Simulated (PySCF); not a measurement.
# C3H2F4 ((1e)-1,3,3,3-tetrafluoro-1-propene) at 6 levels

Wanted: a comparison of 6 runs (HF/STO-3G, HF/3-21G, HF/def2-TZVP, B3LYP/6-31G*, CCSD(T)/6-31G) of C3H2F4 ((1e)-1,3,3,3-tetrafluoro-1-propene). 

Program for the calculation: PySCF 2.14.0.

## Step 1: The structure to begin with

C3H2F4 has 9 atoms, charge 0, and is taken as a singlet. SMILES: `F/C=C/C(F)(F)F`. Geometry: relaxed at PBE0-D4/def2-TZVP.

Bond lengths: F1–C2 1.325 Å, C2–C3 1.319 Å, C3–C4 1.485 Å, C4–F5 1.341 Å, C4–F6 1.341 Å, C4–F7 1.339 Å, C2–H8 1.083 Å, C3–H9 1.082 Å. Some angles: F1–C2–C3 121.5°, C2–C3–C4 121.6°, C3–C4–F5 111.3°, C3–C4–F6 111.3°, C3–C4–F7 112.7°, F5–C4–F6 106.6°, F5–C4–F7 107.3°, F6–C4–F7 107.3°, F1–C2–H8 113.1°, C3–C2–H8 125.3°.

## Step 2: Energy and forces at HF/STO-3G (run 1)

Input file run.py:

```python
import pyscf.grad
from pyscf import gto, scf

mol = gto.Mole()
mol.atom = [
    ('F', (0.590290, -2.058840, 1.419150)),
    ('C', (0.552520, -1.156780, 0.448730)),
    ('C', (-0.245360, -0.108770, 0.511630)),
    ('C', (-0.289000, 0.902920, -0.574830)),
    ('F', (-1.519290, 1.000270, -1.099280)),
    ('F', (0.030820, 2.122030, -0.117010)),
    ('F', (0.551000, 0.620850, -1.578300)),
    ('H', (1.230340, -1.380110, -0.366320)),
    ('H', (-0.901340, 0.058430, 1.356220)),
]
mol.basis = 'sto-3g'
mol.verbose = 3
mol.max_memory = 1860
mol.charge = 0
mol.build()

myscf = scf.RHF(mol)
myscf.conv_tol = 1e-10
myscf.kernel()
if not myscf.converged:
    myscf = myscf.newton().run(myscf.mo_coeff, myscf.mo_occ)

e_final = myscf.e_tot
print(f'total energy: {e_final:.8f} hartree')
grad = myscf.Gradients().kernel()
dip = myscf.dip_moment()
pop, q = myscf.mulliken_pop()
```

The run is started by

```
$ OMP_NUM_THREADS=1 python run.py
```

Standard output:

```text
converged SCF energy = -505.49184825718
total energy: -505.49184826 hartree
--------------- RHF gradients ---------------
         x                y                z
0 F    -0.0020745849     0.0226627491    -0.0226034269
1 C     0.0114446059    -0.0172723999     0.0016542485
2 C    -0.0077758396     0.0343359019    -0.0269290007
3 C     0.0027242242    -0.0041132565     0.0004092086
4 F     0.0462606887    -0.0017104345     0.0191780482
5 F    -0.0131369518    -0.0447001802    -0.0184639636
6 F    -0.0314954932     0.0131875241     0.0346438344
7 H    -0.0039220628    -0.0041117713     0.0108852949
8 H    -0.0020245865     0.0017218672     0.0012257566
----------------------------------------------
Dipole moment(X, Y, Z, Debye):  0.37361, -0.87491,  0.40934
 ** Mulliken pop  **
pop of  0 F 1s            1.99896
pop of  0 F 2s            1.93797
pop of  0 F 2px           1.93798
pop of  0 F 2py           1.64395
pop of  0 F 2pz           1.60222
pop of  1 C 1s            1.99336
pop of  1 C 2s            1.12675
pop of  1 C 2px           0.99746
pop of  1 C 2py           0.89380
pop of  1 C 2pz           0.87677
pop of  2 C 1s            1.99271
pop of  2 C 2s            1.12522
pop of  2 C 2px           1.04606
pop of  2 C 2py           0.97791
pop of  2 C 2pz           0.99728
pop of  3 C 1s            1.99294
pop of  3 C 2s            1.09089
pop of  3 C 2px           0.76032
pop of  3 C 2py           0.84595
pop of  3 C 2pz           0.85044
pop of  4 F 1s            1.99902
pop of  4 F 2s            1.94150
pop of  4 F 2px           1.42064
pop of  4 F 2py           1.94976
pop of  4 F 2pz           1.85293
pop of  5 F 1s            1.99902
pop of  5 F 2s            1.94150
pop of  5 F 2px           1.91330
pop of  5 F 2py           1.42196
pop of  5 F 2pz           1.88808
pop of  6 F 1s            1.99900
pop of  6 F 2s            1.94073
pop of  6 F 2px           1.70371
pop of  6 F 2py           1.92971
pop of  6 F 2pz           1.59125
pop of  7 H 1s            0.91006
pop of  8 H 1s            0.90892
 ** Mulliken atomic charges  **
charge of    0F =     -0.12108
charge of    1C =      0.11187
charge of    2C =     -0.13917
charge of    3C =      0.45946
charge of    4F =     -0.16385
charge of    5F =     -0.16385
charge of    6F =     -0.16440
charge of    7H =      0.08994
charge of    8H =      0.09108
```

Run time: 2.2 s. Hardware: 1 thread of Arm Neoverse V1, shared host; peak memory 0.12 GiB.

## Step 3: Energy and gradient at HF/3-21G (run 2)

Input file job.py:

```python
import pyscf.grad
from pyscf import gto, scf

mol = gto.Mole()
mol.atom = '''
F      1.115486    -3.890644     2.681805
C      1.044111    -2.185997     0.847977
C     -0.463663    -0.205546     0.966841
C     -0.546131     1.706272    -1.086271
F     -2.871042     1.890236    -2.077338
F      0.058241     4.010056    -0.221117
F      1.041239     1.173236    -2.982555
H      2.325006    -2.608030    -0.692244
H     -1.703286     0.110417     2.562884
'''
mol.max_memory = 1860
mol.verbose = 4
mol.basis = '3-21g'
mol.unit = 'bohr'
mol.spin = 0
mol.charge = 0
mol.build()

hf = scf.RHF(mol)
hf.conv_tol = 1e-10
hf.kernel()
if not hf.converged:
    hf = hf.newton().run(hf.mo_coeff, hf.mo_occ)

e_tot = hf.e_tot
print(f'total energy: {e_tot:.8f} hartree')
grad = hf.Gradients().kernel()
dip = hf.dip_moment()
pop, q = hf.mulliken_pop()
```

The run is started by

```
$ OMP_NUM_THREADS=1 python job.py
```

Standard output:

```text
PySCF version 2.14.0

[... 67 lines left out ...]
converged SCF energy = -509.729408095186
total energy: -509.72940810 hartree
[... 11 lines left out ...]
Dipole moment(X, Y, Z, Debye):  0.50785, -1.19091,  0.55834
[... 77 lines left out ...]
charge of    8H =      0.30916
```

Wall time 2.4 s (1 thread of Arm Neoverse V1, shared host); peak memory 0.14 GiB.

## Step 4: Energy and forces at HF/def2-TZVP (run 3)

Input file job.py:

```python
from pyscf import gto, scf

mol = gto.Mole()
mol.atom = [
    ('F', (0.590290, -2.058840, 1.419150)),
    ('C', (0.552520, -1.156780, 0.448730)),
    ('C', (-0.245360, -0.108770, 0.511630)),
    ('C', (-0.289000, 0.902920, -0.574830)),
    ('F', (-1.519290, 1.000270, -1.099280)),
    ('F', (0.030820, 2.122030, -0.117010)),
    ('F', (0.551000, 0.620850, -1.578300)),
    ('H', (1.230340, -1.380110, -0.366320)),
    ('H', (-0.901340, 0.058430, 1.356220)),
]
mol.verbose = 4
mol.max_memory = 1860
mol.basis = 'def2-tzvp'
mol.build()

myscf = scf.RHF(mol)
myscf.conv_tol = 1e-10
myscf.kernel()
if not myscf.converged:
    myscf = myscf.newton().run(myscf.mo_coeff, myscf.mo_occ)

e_tot = myscf.e_tot
print('E(%s) = %.9f' % ('HF', e_tot))
grad = myscf.nuc_grad_method().kernel()
myscf.analyze()
```

The run is started by

```
$ OMP_NUM_THREADS=1 python job.py
```

Standard output:

```text
PySCF version 2.14.0

[... 93 lines left out ...]
MO #5   energy= -11.5171234928594  occ= 2
[... 27 lines left out ...]
MO #33  energy= 0.245718475710099  occ= 0
[... 27 lines left out ...]
MO #61  energy= 0.903820423692951  occ= 0
[... 27 lines left out ...]
MO #89  energy= 1.94529677538059   occ= 0
[... 27 lines left out ...]
MO #117 energy= 2.90696350225675   occ= 0
[... 27 lines left out ...]
MO #145 energy= 3.81070263498182   occ= 0
[... 27 lines left out ...]
MO #173 energy= 5.75769935027241   occ= 0
[... 27 lines left out ...]
MO #201 energy= 8.11747041426693   occ= 0
[... 27 lines left out ...]
MO #229 energy= 58.9872231436259   occ= 0
[... 241 lines left out ...]
Dipole moment(X, Y, Z, Debye):  0.42172, -1.06688,  0.55267
```

Wall time 3.3 min (1 thread of Arm Neoverse V1, shared host); peak memory 0.13 GiB.

Runs 4 to 5 aren't shown in full; the table further down has their settings and results.

## Step 5: A single-point energy at CCSD(T)/6-31G (run 6)

Input file input.py:

```python
# F/C=C/C(F)(F)F
from pyscf import gto, scf, cc

system = gto.M(
    atom='''
F      1.115486    -3.890644     2.681805
C      1.044111    -2.185997     0.847977
C     -0.463663    -0.205546     0.966841
C     -0.546131     1.706272    -1.086271
F     -2.871042     1.890236    -2.077338
F      0.058241     4.010056    -0.221117
F      1.041239     1.173236    -2.982555
H      2.325006    -2.608030    -0.692244
H     -1.703286     0.110417     2.562884
''',
    basis='6-31g',
    spin=0,
    unit='bohr',
    charge=0,
    verbose=3,
    max_memory=1860,
)

mf = scf.RHF(system)
mf.conv_tol = 1e-10
mf.kernel()
if not mf.converged:
    mf = mf.newton().run(mf.mo_coeff, mf.mo_occ)

mycc = cc.CCSD(mf, frozen=7)
mycc.kernel()
e_t = mycc.ccsd_t()
e_tot = mycc.e_tot + e_t
print(f'total energy: {e_tot:.8f} hartree')
mf.analyze()
```

The run is started by

```
$ OMP_NUM_THREADS=1 python input.py
```

Standard output:

```text
converged SCF energy = -512.33372237635
[... 6 lines left out ...]
MO #3   energy= -26.3530231693573  occ= 2
[... 7 lines left out ...]
MO #11  energy= -1.65247549012306  occ= 2
[... 7 lines left out ...]
MO #19  energy= -0.72588324511677  occ= 2
[... 7 lines left out ...]
MO #27  energy= -0.595995725371857 occ= 2
[... 7 lines left out ...]
MO #35  energy= 0.412836779509637  occ= 0
[... 7 lines left out ...]
MO #43  energy= 0.827280257506417  occ= 0
[... 7 lines left out ...]
MO #51  energy= 1.36259329625928   occ= 0
[... 7 lines left out ...]
MO #59  energy= 1.67501516284809   occ= 0
[... 7 lines left out ...]
MO #67  energy= 2.84599639564532   occ= 0
[... 10 lines left out ...]
Dipole moment(X, Y, Z, Debye):  0.47368, -1.17931,  0.59906
```

It took 24 s on 1 thread of Arm Neoverse V1, shared host; peak memory 0.28 GiB.

## Step 6: All runs side by side

| run | level | integration grid | Cartesian functions | energy (Eh) | dipole moment (D) of the reference | HOMO energy (eV) | LUMO energy (eV) | wall time |
| --- | --- | --- | --- | --- | --- | --- | --- | --- |
| 1 | HF/STO-3G | – | no | -505.491848 | 1.04 | -9.08 | 7.41 | 2.2 s |
| 2 | HF/3-21G | – | no | -509.729408 | 1.41 | -11.60 | 3.60 | 2.4 s |
| 3 | HF/def2-TZVP | – | no | -512.728798 | 1.27 | -11.52 | 3.33 | 3.3 min |
| 4 | B3LYP/6-31G* (spherical functions) | 5 | no | -514.849849 | 1.11 | -7.88 | -0.33 | 52 s |
| 5 | B3LYP/6-31G* (Cartesian functions) | 5 | yes | -514.855488 | 1.11 | -7.88 | -0.34 | 53 s |
| 6 | CCSD(T)/6-31G | – | no | -513.107783 | 1.40 | -11.80 | 3.28 | 24 s |

## Step 7: Outcome

| quantity | value |
| --- | --- |
| run 6: total energy | -513.10778 Eh |
| run 6: dipole moment (Hartree–Fock density) | 1.40 D |
| run 6: HOMO energy (Hartree–Fock orbitals) | -11.80 eV |
| run 6: LUMO energy (Hartree–Fock orbitals) | 3.28 eV |
| run 6: HOMO–LUMO gap (Hartree–Fock orbitals) | 15.08 eV |
| run 6: correlation energy (7 core orbitals frozen) | -774.1 mEh |
| run 6: (T) correction | -16.99 mEh |
| run 6: T1 diagnostic | 0.012 |

What this shows: Over runs 1, 2, 3, 4, 5 the dipole moment (its size) runs from 1.04 D (HF/STO-3G) to 1.41 D (HF/3-21G). Over runs 1, 2, 3, 4, 5 the HOMO–LUMO gap runs from 7.54 eV (B3LYP/6-31G*) to 16.49 eV (HF/STO-3G). The two ends differ in method and basis. In run 1 the basis is minimal, so the values are rough. All runs together took 5.5 min, the longest 3.3 min.
